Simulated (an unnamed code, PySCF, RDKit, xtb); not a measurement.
# C4H8OSi2: ranking a sample of isomers

Which of a sample of isomers of C4H8OSi2 is the most stable in the gas at 298.15 K, and what are its properties? The sample is small against all isomers, and the most stable one of this formula need not be in it.

Plan: many cheap relaxations first (GFN2-xTB), then density-functional screening, relaxation at B3LYP-D3(BJ)/def2-SVP, vibrations (at GFN2-xTB) and a final energy. The numbers are computed, not measured.

### Step 1. Candidates

Isomers were taken from a list of plausible structures; this is a sample, not all of them. That gives 14 candidates.

```tsv
label	SMILES	spin
c152	[SiH3][SiH2]c1ccco1	singlet
c166	O[SiH]1C=C[SiH2]C=C1	singlet
c291	CC(=O)C#C[SiH2][SiH3]	singlet
c323	C[Si@H](C#C[SiH3])C=O	singlet
c350	C#C[Si@@H]1CC[SiH2]O1	singlet
c392	O=CC[SiH2]C#C[SiH3]	singlet
c411	C#C[C@H]1C[SiH2]O[SiH2]1	singlet
c546	C=C1O[SiH2]/C1=C\[SiH3]	singlet
c551	[SiH3]O[SiH]1C=CC=C1	singlet
c611	CC(=O)[SiH2]C#C[SiH3]	singlet
c635	C=C[Si@@H]1C=C[SiH2]O1	singlet
c740	C#C[Si@@H]1CCO[SiH2]1	singlet
c842	C#C[SiH2]O[SiH2]C=C	singlet
c923	C=C[Si@@H]1C[SiH2]C1=O	singlet
```

Candidates are built by distance geometry, with a force field where one applies, in up to four conformers (letters a to d).

**Question.** With final energies at CCSD(T)/def2-SVP + MP2/def2-TZVPP - MP2/def2-SVP, which structure will this search put lowest in free energy, and by what margin?

| quantity | value |
| --- | --- |
| lowest structure found | C=C[Si@@H]1C=C[SiH2]O1, singlet |
| next finalist | [SiH3]O[SiH]1C=CC=C1, singlet, 3.0 kcal/mol higher in G |
| share at equilibrium, among the finalists | 99.4 % |
| dipole moment (PBE0/def2-SVPD) | 1.52 D |
| HOMO energy (PBE0/def2-SVPD) | -7.86 eV |
| LUMO energy (PBE0/def2-SVPD) | -0.99 eV |
| HOMO–LUMO gap (PBE0/def2-SVPD) | 6.87 eV |
| lowest excitation (TD-PBE0/def2-SVPD) | 5.71 eV (f = 0.035) |
| strongest of the states computed, same level | 6.73 eV (f = 0.152) |
| lowest triplet excitation, same level, Tamm-Dancoff | 4.04 eV |
| vertical ionisation energy | 9.58 eV |
| vertical electron affinity | -0.61 eV (unbound: the value depends on the basis) |
| vertical triplet less singlet | +3.98 eV |

The search ends on `C=C[Si@@H]1C=C[SiH2]O1`. Among the finalists first place is clear (3.0 kcal/mol); structures outside the list aren't covered. r2SCAN-D4/def2-SVP, B3LYP-D3(BJ)/def2-SVP, HF/def2-SVP and MP2/def2-SVP already put its bonding pattern lowest among the structures in one piece; GFN2-xTB favours the singlet [SiH3]O[SiH]1C=CC=C1; HF/STO-3G favours the singlet C#C[Si@@H]1CC[SiH2]O1. Lowest found is not proven lowest: the search is finite, and each finalist counts with one conformer. Only 14 drawn patterns were tried, so whole families of isomers are missing, and the result ranks this sample alone. The lowest isomer need not be the one that is made and kept in a bottle, which depends on barriers.
